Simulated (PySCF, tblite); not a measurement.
# CH5BO2: bond homolysis, EPR parameters, part 2 of 4

tblite 0.8.0 and PySCF 2.14.0. Atoms count from 0.

### Step 10. Harmonic vibrations (CH₄BO radical): PBE0-D3(BJ)/def2-SVP

What the job is given:

```
{"job": {"xc": "PBE0", "basis": "def2-SVP", "d3": "d3bj", "grid": 2, "kind": "hessian"}, "charge": 0, "multiplicity": 2}
C     -0.967366     0.009428    -0.007102
B      0.584869     0.034989     0.190509
O      1.384440     1.099939     0.271516
H     -1.402982     0.999693    -0.240247
H     -1.252713    -0.698112    -0.800844
H     -1.437112    -0.364319     0.918586
H      0.928804     1.952034     0.176440
```

What it wrote:

```text
coarse grid: 5744 points
cycle   1  E = -140.1945889106  dE =  2.002e-01  |g| = 4.332e-01  |ddm| = 1.901e+00
cycle   2  E = -140.1126477592  dE =  8.194e-02  |g| = 6.407e-01  |ddm| = 7.789e-01
cycle   3  E = -140.2703700595  dE = -1.577e-01  |g| = 6.953e-02  |ddm| = 4.946e-01
cycle   4  E = -140.2726252393  dE = -2.255e-03  |g| = 1.999e-02  |ddm| = 8.393e-02
cycle   5  E = -140.2728546493  dE = -2.294e-04  |g| = 4.592e-03  |ddm| = 2.561e-02
cycle   6  E = -140.2728701546  dE = -1.551e-05  |g| = 1.295e-03  |ddm| = 6.684e-03
cycle   7  E = -140.2728722347  dE = -2.080e-06  |g| = 4.654e-04  |ddm| = 4.212e-03
final grid: 55112 points
cycle   8  E = -140.2978365808  dE = -1.592e-05  |g| = 4.470e-03  |ddm| = 1.153e-02
cycle   9  E = -140.2978283960  dE =  8.185e-06  |g| = 6.372e-03  |ddm| = 8.334e-03
cycle  10  E = -140.2978460580  dE = -1.766e-05  |g| = 6.362e-04  |ddm| = 4.685e-03
cycle  11  E = -140.2978462308  dE = -1.728e-07  |g| = 6.782e-05  |ddm| = 6.005e-04
cycle  12  E = -140.2978462334  dE = -2.581e-09  |g| = 2.803e-05  |ddm| = 1.444e-04
cycle  13  E = -140.2978462339  dE = -5.468e-10  |g| = 6.237e-06  |ddm| = 4.048e-05
cycle  14  E = -140.2978462340  dE = -4.442e-11  |g| = 1.560e-06  |ddm| = 1.672e-05
converged SCF energy = -140.2978462340

mode    cm-1
  1      97.7
  2     365.2
  3     547.5
  4     799.7
  5     827.9
  6     883.5
  7    1086.9
  8    1288.3
  9    1400.7
 10    1414.0
 11    1460.4
 12    3016.0
 13    3121.9
 14    3153.5
 15    3720.7
ZPE 138.671  H(298)-E 152.630  G(298)-E 70.385 kJ/mol  S 275.85 J/(mol K)
```

Wall time 52 s (1 thread of Arm Neoverse V1, shared host); peak memory 0.96 GiB.

Zero-point energy 138.67 kJ/mol (xTB gave 134.02).

### Step 11. Single point (CH4BO radical): M06-2X/def2-TZVP

Geometry: PBE0-D3(BJ)/def2-SVP.

Settings changed since step 10:

```diff
@@ -1,2 +1,2 @@
-{"job": {"xc": "PBE0", "basis": "def2-SVP", "d3": "d3bj", "grid": 2, "kind": "hessian"}, "charge": 0, "multiplicity": 2}
+{"job": {"kind": "sp", "xc": "M06-2X", "basis": "def2-TZVP", "grid": 3}, "charge": 0, "multiplicity": 2}
 C     -0.967366     0.009428    -0.007102
```

What it wrote:

```text
coarse grid: 25432 points
cycle   1  E = -140.4912505156  dE =  2.863e-01  |g| = 4.008e-01  |ddm| = 1.502e+00
cycle   2  E = -140.4815752813  dE =  9.675e-03  |g| = 4.793e-01  |ddm| = 5.167e-01
cycle   3  E = -140.5595673498  dE = -7.799e-02  |g| = 4.400e-02  |ddm| = 2.651e-01
cycle   4  E = -140.5607214649  dE = -1.154e-03  |g| = 2.023e-02  |ddm| = 9.025e-02
cycle   5  E = -140.5610187100  dE = -2.972e-04  |g| = 5.532e-03  |ddm| = 3.560e-02
cycle   6  E = -140.5610542484  dE = -3.554e-05  |g| = 2.010e-03  |ddm| = 1.562e-02
cycle   7  E = -140.5610605324  dE = -6.284e-06  |g| = 6.705e-04  |ddm| = 8.812e-03
final grid: 81480 points
cycle   8  E = -140.5615809812  dE = -3.938e-06  |g| = 1.026e-03  |ddm| = 6.800e-03
cycle   9  E = -140.5615812030  dE = -2.218e-07  |g| = 1.032e-03  |ddm| = 1.497e-03
cycle  10  E = -140.5615816051  dE = -4.022e-07  |g| = 1.716e-04  |ddm| = 5.406e-04
cycle  11  E = -140.5615816336  dE = -2.843e-08  |g| = 1.257e-04  |ddm| = 2.504e-04
cycle  12  E = -140.5615816456  dE = -1.203e-08  |g| = 2.544e-05  |ddm| = 1.609e-04
cycle  13  E = -140.5615816468  dE = -1.257e-09  |g| = 1.069e-05  |ddm| = 6.975e-05
converged SCF energy = -140.5615816468
```

It took 13 s on 1 thread of Arm Neoverse V1, shared host; peak memory 0.52 GiB.

### Step 12. Geometry optimisation with GFN2-xTB

This step treats CH₄BO₂ radical, labelled `CB([O])O` (the label fixes atoms and charge, not where charge and spin sit).

What the job is given:

```
{"job": {"kind": "relax", "xc": "GFN2-xTB", "basis": "xTB"}, "charge": 0, "multiplicity": 2}
C     -0.929000    -0.007900     0.006000
B      0.629700     0.023900    -0.055200
O      1.390300    -1.122200    -0.232900
O      1.370000     1.160600     0.143100
H     -1.403900     0.981900    -0.149400
H     -1.387100    -0.699400    -0.735100
H     -1.282900    -0.338500     0.993700
H      0.833200     1.928500     0.307200
```

What it wrote:

```text
step      E/eV     max force
  0    -367.79371    5.103
  1    -368.22836    1.377
  2    -368.28816    1.320
  3    -368.35551    0.696
  4    -368.39147    0.392
  5    -368.40068    0.303
  6    -368.40780    0.297
  7    -368.41969    0.267
  8    -368.42590    0.252
  9    -368.42919    0.152
 10    -368.43029    0.073
 11    -368.43066    0.070
 12    -368.43113    0.059
 13    -368.43130    0.048
 14    -368.43140    0.032
 15    -368.43149    0.034
 16    -368.43164    0.050
 17    -368.43182    0.050
 18    -368.43196    0.039
 19    -368.43207    0.034
 20    -368.43221    0.043
 21    -368.43242    0.058
 22    -368.43266    0.059
 23    -368.43284    0.041
 24    -368.43297    0.049
 25    -368.43313    0.052
 26    -368.43340    0.068
 27    -368.43383    0.095
 28    -368.43436    0.090
 29    -368.43488    0.067
 30    -368.43536    0.060
 31    -368.43594    0.078
 32    -368.43682    0.090
 33    -368.43782    0.109
 34    -368.43876    0.112
 35    -368.43973    0.188
 36    -368.44056    0.247
 37    -368.44324    0.145
 38    -368.44530    0.102
 39    -368.44757    0.069
 40    -368.44843    0.108
 41    -368.44954    0.164
 42    -368.45084    0.140
 43    -368.45215    0.044
 44    -368.45246    0.061
 45    -368.45263    0.057
 46    -368.45278    0.051
 47    -368.45294    0.031
 48    -368.45303    0.020
 49    -368.45308    0.018
 50    -368.45310    0.021
 51    -368.45312    0.021
 52    -368.45316    0.017
 53    -368.45319    0.011
 54    -368.45320    0.007
```

Along the way: (not every step is listed)

```
step  energy from step 0 (eV)  largest force (eV/Å)
   0                   0.0000                5.1029
   1                  -0.4347                1.3770
   2                  -0.4945                1.3204
   3                  -0.5618                0.6958
   4                  -0.5978                0.3925
   5                  -0.6070                0.3031
   6                  -0.6141                0.2968
   7                  -0.6260                0.2674
   8                  -0.6322                0.2525
  12                  -0.6374                0.0589
  16                  -0.6379                0.0497
  20                  -0.6385                0.0425
  24                  -0.6393                0.0489
  28                  -0.6407                0.0899
  32                  -0.6431                0.0902
  36                  -0.6469                0.2470
  40                  -0.6547                0.1082
  44                  -0.6587                0.0608
  48                  -0.6593                0.0203
  49                  -0.6594                0.0182
  50                  -0.6594                0.0212
  51                  -0.6594                0.0208
  52                  -0.6595                0.0170
  53                  -0.6595                0.0110
  54                  -0.6595                0.0071
```

Close pairs (by a distance rule), those that changed most:

```
 bond  before (Å)  after (Å)  change (Å)
C0–B1       1.560      1.739      +0.179
B1–O2       1.387      1.251      -0.136
C0–H5       1.112      1.079      -0.034
C0–H4       1.109      1.082      -0.027
B1–O3       1.371      1.350      -0.020
C0–H6       1.100      1.082      -0.018
O3–H7       0.951      0.955      +0.004
```

The end geometry stands in the next job.

### Step 13. Vibrational analysis with GFN2-xTB

What the job is given:

```
{"job": {"kind": "ir", "xc": "GFN2-xTB", "basis": "xTB"}, "charge": 0, "multiplicity": 2}
C     -0.965344    -0.011524    -0.011542
B      0.769758     0.013654    -0.124947
O      1.179293    -1.062390    -0.614084
O      1.319465     1.161794     0.325918
H     -1.303091     0.822807    -0.611557
H     -1.339254    -0.949363    -0.391409
H     -1.185442     0.106580     1.040900
H      0.744889     1.845322     0.664105
```

What it wrote:

```text
mode    cm-1     km/mol
  1     110.0      0.05
  2     271.9      5.36
  3     380.4    172.13
  4     402.6      9.68
  5     460.2     14.38
  6     533.3      2.85
  7     775.0     61.62
  8     799.1      5.63
  9     919.8    260.13
 10     974.0     80.81
 11    1193.4     21.59
 12    1403.0      6.15
 13    1441.5      8.87
 14    1644.6    253.60
 15    3054.4      3.25
 16    3088.4     13.97
 17    3123.6      3.12
 18    3649.0     20.46
ZPE 144.893  H(298)-E 161.510  G(298)-E 71.093 kJ/mol  S 303.26 J/(mol K)
```

Which atoms move in the most intense modes:

```
cm⁻¹  km/mol                               atoms
 380   172.1                    H7 82 %, O3 11 %
 460    14.4                    B1 62 %, O2 10 %
 775    61.6  H6 34 %, H4 34 %, B1 15 %, C0 12 %
 920   260.1                    H7 82 %, O3 12 %
 974    80.8           O3 44 %, B1 26 %, O2 23 %
1193    21.6  H5 28 %, H4 27 %, H6 27 %, C0 12 %
1645   253.6                    B1 66 %, O2 31 %
3649    20.5                             H7 94 %
```

### Step 14. Relaxing the molecule at PBE0-D3(BJ)/def2-SVP

This step treats CH₄BO₂ radical, labelled `CB([O])O` (the label fixes atoms and charge, not where charge and spin sit).

Settings changed since step 13:

```diff
@@ -1,2 +1,2 @@
-{"job": {"kind": "ir", "xc": "GFN2-xTB", "basis": "xTB"}, "charge": 0, "multiplicity": 2}
+{"job": {"xc": "PBE0", "basis": "def2-SVP", "d3": "d3bj", "grid": 1, "kind": "geom"}, "charge": 0, "multiplicity": 2}
 C     -0.965344    -0.011524    -0.011542
```

What it wrote:

```text
step   0  E = -215.43482274  max force = 0.052971
step   1  E = -215.44053222  max force = 0.043216
step   2  E = -215.44616604  max force = 0.013319
step   3  E = -215.44760068  max force = 0.004007
step   4  E = -215.44775013  max force = 0.001897
step   5  E = -215.44777813  max force = 0.000338
step   6  E = -215.44778267  max force = 0.000271
optimisation converged
```

It took 21 s on 1 thread of Arm Neoverse V1, shared host.

Relaxation path:

```
step  energy from step 0 (eV)  largest force component (eV/Å)
   0                   0.0000                          2.7239
   1                  -0.1554                          2.2223
   2                  -0.3087                          0.6849
   3                  -0.3477                          0.2060
   4                  -0.3518                          0.0975
   5                  -0.3525                          0.0174
   6                  -0.3527                          0.0139
```

Close pairs (by a distance rule), those that changed most:

```
 bond  before (Å)  after (Å)  change (Å)
C0–B1       1.739      1.593      -0.146
B1–O2       1.251      1.339      +0.088
C0–H4       1.082      1.102      +0.021
C0–H6       1.082      1.102      +0.021
C0–H5       1.079      1.098      +0.019
B1–O3       1.350      1.360      +0.010
O3–H7       0.955      0.961      +0.006
```

The end geometry stands in the next job.

```
                         at the end point                 value
  point group (found at 0.08 Å tolerance)                    Cs
rotational constants (GHz, main isotopes)  10.249, 8.476, 4.781
                        dipole moment (D)                  3.07
                                     ⟨S²⟩                 0.754
```

### Step 15. Harmonic vibrations (CH4BO2 radical, CB([O])O): PBE0-D3(BJ)/def2-SVP

What the job is given:

```
{"job": {"xc": "PBE0", "basis": "def2-SVP", "d3": "d3bj", "grid": 2, "kind": "hessian"}, "charge": 0, "multiplicity": 2}
C     -0.912019     0.086161    -0.270890
B      0.620639    -0.038777     0.143191
O      1.171872    -1.223980    -0.147361
O      1.345736     0.945670     0.739510
H     -1.023008     0.923354    -0.979568
H     -1.316841    -0.819991    -0.739787
H     -1.508465     0.309252     0.628887
H      0.831605     1.743982     0.885678
```

What it wrote:

```text
coarse grid: 6824 points
cycle   1  E = -215.2164598106  dE =  3.885e-01  |g| = 6.074e-01  |ddm| = 2.016e+00
cycle   2  E = -214.8569391964  dE =  3.595e-01  |g| = 1.121e+00  |ddm| = 1.317e+00
cycle   3  E = -215.3938925841  dE = -5.370e-01  |g| = 1.414e-01  |ddm| = 9.455e-01
cycle   4  E = -215.3992006853  dE = -5.308e-03  |g| = 1.234e-01  |ddm| = 1.827e-01
cycle   5  E = -215.4059991912  dE = -6.799e-03  |g| = 2.798e-02  |ddm| = 9.620e-02
cycle   6  E = -215.4066049593  dE = -6.058e-04  |g| = 1.267e-02  |ddm| = 3.937e-02
cycle   7  E = -215.4067924265  dE = -1.875e-04  |g| = 4.085e-03  |ddm| = 2.684e-02
cycle   8  E = -215.4068187233  dE = -2.630e-05  |g| = 1.935e-03  |ddm| = 8.738e-03
cycle   9  E = -215.4068293794  dE = -1.066e-05  |g| = 8.439e-04  |ddm| = 6.615e-03
cycle  10  E = -215.4068313308  dE = -1.951e-06  |g| = 2.107e-04  |ddm| = 3.353e-03
final grid: 66320 points
cycle  11  E = -215.4478106985  dE = -1.816e-05  |g| = 5.270e-03  |ddm| = 1.126e-02
cycle  12  E = -215.4477960426  dE =  1.466e-05  |g| = 7.874e-03  |ddm| = 9.439e-03
cycle  13  E = -215.4478233409  dE = -2.730e-05  |g| = 3.560e-04  |ddm| = 5.658e-03
cycle  14  E = -215.4478234064  dE = -6.550e-08  |g| = 1.467e-04  |ddm| = 3.867e-04
cycle  15  E = -215.4478234253  dE = -1.891e-08  |g| = 7.434e-05  |ddm| = 2.018e-04
cycle  16  E = -215.4478234342  dE = -8.920e-09  |g| = 4.273e-05  |ddm| = 1.375e-04
cycle  17  E = -215.4478234427  dE = -8.422e-09  |g| = 2.429e-05  |ddm| = 1.916e-04
cycle  18  E = -215.4478234467  dE = -4.008e-09  |g| = 1.435e-05  |ddm| = 1.508e-04
cycle  19  E = -215.4478234484  dE = -1.782e-09  |g| = 8.832e-06  |ddm| = 1.097e-04
cycle  20  E = -215.4478234492  dE = -7.786e-10  |g| = 4.428e-06  |ddm| = 8.320e-05
cycle  21  E = -215.4478234494  dE = -2.137e-10  |g| = 2.602e-06  |ddm| = 5.423e-05
cycle  22  E = -215.4478234495  dE = -1.910e-11  |g| = 1.323e-06  |ddm| = 1.470e-05
converged SCF energy = -215.4478234495

mode    cm-1
  1     108.3
  2     300.8
  3     381.6
  4     466.8
  5     486.7
  6     780.7
  7     828.9
  8     864.9
  9     996.9
 10    1217.2
 11    1265.2
 12    1410.4
 13    1442.9
 14    1500.2
 15    3054.8
 16    3151.6
 17    3187.5
 18    3937.5
ZPE 151.823  H(298)-E 167.646  G(298)-E 78.498 kJ/mol  S 299.01 J/(mol K)
```

Run time: 2.4 min. Hardware: 1 thread of Arm Neoverse V1, shared host; peak memory 1.3 GiB.

Zero-point energy 151.82 kJ/mol (xTB gave 144.89).

### Step 16. Single point (CH₄BO₂ radical, CB([O])O): M06-2X/def2-TZVP

Geometry: PBE0-D3(BJ)/def2-SVP.

Settings changed since step 15:

```diff
@@ -1,2 +1,2 @@
-{"job": {"xc": "PBE0", "basis": "def2-SVP", "d3": "d3bj", "grid": 2, "kind": "hessian"}, "charge": 0, "multiplicity": 2}
+{"job": {"kind": "sp", "xc": "M06-2X", "basis": "def2-TZVP", "grid": 3}, "charge": 0, "multiplicity": 2}
 C     -0.912019     0.086161    -0.270890
```

What it wrote:

```text
coarse grid: 30608 points
cycle   1  E = -215.6330496082  dE =  5.112e-01  |g| = 6.212e-01  |ddm| = 1.462e+00
cycle   2  E = -215.4012020252  dE =  2.318e-01  |g| = 1.048e+00  |ddm| = 9.117e-01
cycle   3  E = -215.8326042291  dE = -4.314e-01  |g| = 1.111e-01  |ddm| = 5.974e-01
cycle   4  E = -215.8395087890  dE = -6.905e-03  |g| = 1.037e-01  |ddm| = 1.125e-01
cycle   5  E = -215.8456226140  dE = -6.114e-03  |g| = 3.314e-02  |ddm| = 6.912e-02
cycle   6  E = -215.8479617666  dE = -2.339e-03  |g| = 1.578e-02  |ddm| = 5.910e-02
cycle   7  E = -215.8487789838  dE = -8.172e-04  |g| = 7.845e-03  |ddm| = 4.242e-02
cycle   8  E = -215.8489466744  dE = -1.677e-04  |g| = 4.186e-03  |ddm| = 1.649e-02
cycle   9  E = -215.8490078736  dE = -6.120e-05  |g| = 2.866e-03  |ddm| = 9.136e-03
cycle  10  E = -215.8490450801  dE = -3.721e-05  |g| = 1.163e-03  |ddm| = 1.073e-02
cycle  11  E = -215.8490502399  dE = -5.160e-06  |g| = 3.843e-04  |ddm| = 4.239e-03
final grid: 95560 points
cycle  12  E = -215.8497978637  dE = -4.462e-06  |g| = 1.072e-03  |ddm| = 5.517e-03
cycle  13  E = -215.8497979092  dE = -4.557e-08  |g| = 1.164e-03  |ddm| = 1.237e-03
cycle  14  E = -215.8497984197  dE = -5.105e-07  |g| = 1.523e-04  |ddm| = 5.729e-04
cycle  15  E = -215.8497984599  dE = -4.016e-08  |g| = 9.659e-05  |ddm| = 2.386e-04
cycle  16  E = -215.8497984781  dE = -1.818e-08  |g| = 5.671e-05  |ddm| = 1.404e-04
cycle  17  E = -215.8497984919  dE = -1.384e-08  |g| = 3.553e-05  |ddm| = 1.682e-04
cycle  18  E = -215.8497984958  dE = -3.927e-09  |g| = 1.831e-05  |ddm| = 8.592e-05
converged SCF energy = -215.8497984958
```

Wall time 27 s (1 thread of Arm Neoverse V1, shared host); peak memory 0.66 GiB.

### Step 17. Harmonic vibrations (BH₂O₂ radical): PBE0-D3(BJ)/def2-SVP

What the job is given:

```
{"job": {"xc": "PBE0", "basis": "def2-SVP", "d3": "d3bj", "grid": 2, "kind": "hessian"}, "charge": 0, "multiplicity": 2}
B      0.796733    -0.188638    -0.075375
O      2.089819    -0.541789    -0.206990
O      0.456162     1.082094     0.212777
H      2.199333    -1.473532    -0.413943
H     -0.494511     1.205111     0.277477
```

What it wrote:

```text
coarse grid: 4504 points
cycle   1  E = -176.0411153265  dE =  4.090e-01  |g| = 5.751e-01  |ddm| = 1.735e+00
cycle   2  E = -175.8843213958  dE =  1.568e-01  |g| = 8.611e-01  |ddm| = 8.736e-01
cycle   3  E = -176.1657374495  dE = -2.814e-01  |g| = 4.240e-02  |ddm| = 5.432e-01
cycle   4  E = -176.1666232128  dE = -8.858e-04  |g| = 1.266e-02  |ddm| = 6.410e-02
cycle   5  E = -176.1667207400  dE = -9.753e-05  |g| = 1.732e-03  |ddm| = 1.718e-02
cycle   6  E = -176.1667253715  dE = -4.631e-06  |g| = 5.310e-04  |ddm| = 4.881e-03
final grid: 44368 points
cycle   7  E = -176.2016148019  dE = -1.964e-05  |g| = 3.601e-03  |ddm| = 9.741e-03
cycle   8  E = -176.2016094708  dE =  5.331e-06  |g| = 5.265e-03  |ddm| = 5.659e-03
cycle   9  E = -176.2016198538  dE = -1.038e-05  |g| = 1.467e-04  |ddm| = 3.221e-03
cycle  10  E = -176.2016198646  dE = -1.084e-08  |g| = 5.706e-05  |ddm| = 2.757e-04
cycle  11  E = -176.2016198662  dE = -1.606e-09  |g| = 1.306e-05  |ddm| = 6.486e-05
cycle  12  E = -176.2016198663  dE = -5.565e-11  |g| = 1.194e-05  |ddm| = 1.708e-05
cycle  13  E = -176.2016198663  dE = -6.432e-11  |g| = 1.809e-06  |ddm| = 9.271e-06
converged SCF energy = -176.2016198663

mode    cm-1
  1     441.4
  2     482.6
  3     525.2
  4     937.7
  5     970.5
  6    1229.4
  7    1493.9
  8    3947.4
  9    3950.7
ZPE 83.612  H(298)-E 95.687  G(298)-E 20.050 kJ/mol  S 253.69 J/(mol K)
```

Wall time 24 s (1 thread of Arm Neoverse V1, shared host); peak memory 0.78 GiB.

Zero-point energy 83.61 kJ/mol (xTB gave 77.34).

(Continued in part 3 of 4.)
